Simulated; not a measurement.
# C2H7NSi: atomisation energy, by script

How much energy holds C2H7NSi together? The task is an atomisation energy, for C2H7NSi.

Computed with an electronic-structure code through its Python package. Level of theory: B3LYP+D3(BJ)/cc-pVDZ.

### 1 The system

Bond lengths: C1–N2 1.416 Å, N2–C3 1.446 Å, N2–Si4 1.680 Å, C1–H5 1.149 Å, C1–H6 1.092 Å, C1–H7 1.116 Å, C3–H8 1.160 Å, C3–H9 1.098 Å, C3–H10 1.100 Å, Si4–H11 1.457 Å. Angles (14 of 16 angles, heavy atoms first): C1–N2–C3 107.4°, C1–N2–Si4 123.9°, C3–N2–Si4 120.5°, N2–C1–H5 111.9°, N2–C1–H6 117.1°, N2–C1–H7 113.0°, N2–C3–H8 111.1°, N2–C3–H9 114.4°, N2–C3–H10 114.8°, N2–Si4–H11 110.2°, H5–C1–H6 104.0°, H5–C1–H7 104.1°, H6–C1–H7 105.5°, H8–C3–H9 101.4°.

No structure file is read: the coordinates are typed or built in the script.

### 2 Script

File run_tae.py:

```python
"""Atomisation energy of C2H7NSi at the given geometry."""

from collections import Counter

import dft as az


def single_point(molecule, charge=0, unpaired=0):
    calc = molecule.calculation().basis(gaussian="cc-pVDZ").functional("B3LYP", dispersion="d3bj")
    if charge:
        calc = calc.charge(charge)
    if unpaired:
        calc = calc.spin("collinear", total=unpaired)
    return calc.run().report["free_energy_ev"]

geometry_ang = [
    ("C", [-0.3272, 1.2455, -0.3428]),
    ("N", [0.0052, -0.1278, -0.4388]),
    ("C", [0.5524, -0.5311, 0.8377]),
    ("Si", [-0.8264, -1.2295, -1.3968]),
    ("H", [-0.6246, 1.6866, -1.361]),
    ("H", [0.4495, 1.922, 0.0209]),
    ("H", [-1.2155, 1.435, 0.3059]),
    ("H", [1.4019, 0.1842, 1.1721]),
    ("H", [1.0759, -1.4959, 0.8216]),
    ("H", [-0.1793, -0.5871, 1.657]),
    ("H", [-0.2466, -2.559, -1.2551]),
]
molecule = az.Crystal.molecule()
for symbol, xyz in geometry_ang:
    molecule = molecule.atom(symbol, xyz)

# unpaired electrons of the ground-state atoms
unpaired = {"C": 2, "N": 3, "Si": 2, "H": 1}
counts = Counter(site.symbol for site in molecule.cartesian_sites)
atom_energy = {s: single_point(az.Crystal.molecule().atom(s, (0, 0, 0)), 0, unpaired[s]) for s in counts}
whole = single_point(molecule, 0, 0)
for s, e in atom_energy.items():
    print(f"{s:2s} x{counts[s]}  {e:14.5f} eV")
print(f"C2H7NSi: {whole:.5f} eV")
split = sum(counts[s] * e for s, e in atom_energy.items()) - whole
print(f"atomisation energy (no zero-point term): {23.060548 * split:.1f} kcal/mol, {split / sum(counts.values()):.3f} eV an atom")
```

### 3 Running it

On the command line:

```bash
$ python run_tae.py
```

The log of the run:

```text
C  x2     -1030.00471 eV
N  x1     -1485.44608 eV
Si x1     -7874.66638 eV
H  x7       -13.63992 eV
C2H7NSi: -11555.13219 eV
atomisation energy (no zero-point term): 911.6 kcal/mol, 3.594 eV an atom
```

Wall time 3.2 s (1 thread of Arm Neoverse V2, shared host); peak memory 0.23 GiB.

### 4 Run by run

One row for each of the 5 runs:

```csv
run,system,unpaired or total moment,energy (eV),<S²>,SCF cycles,CPU time (s)
1,C,2,-1030.0047,2.00,10,0.1
2,N,3,-1485.4461,3.75,11,0.1
3,Si,2,-7874.6664,2.00,25,0.27
4,H,1,-13.6399,0.75,6,0.04
5,C2H7NSi,not set,-11555.1322,0.00,17,2.4
```

Totals carry meaning only in balanced differences at one level of theory.

### 5 Summary of results

```
                         quantity           value
atomisation energy, no zero point  911.6 kcal/mol
                    runs compared               5
```

In words: Zero-point motion and spin-orbit terms of the atoms are left out, and both would lower it. 911.6 kcal/mol from the electronic energies, without the zero-point term. Reading the output:
- The geometry is a force-field or estimated start, not a minimum of this method, and the basis set is short of its limit. All parts are taken at fixed geometry, without zero-point energy.
- b3lyp holds the VWN-RPA fit, as in Gaussian; the form of ORCA and Turbomole is b3lyp5.
- For Al to Cl the sets with a tight d function, cc-pV(X+d)Z, are usual.
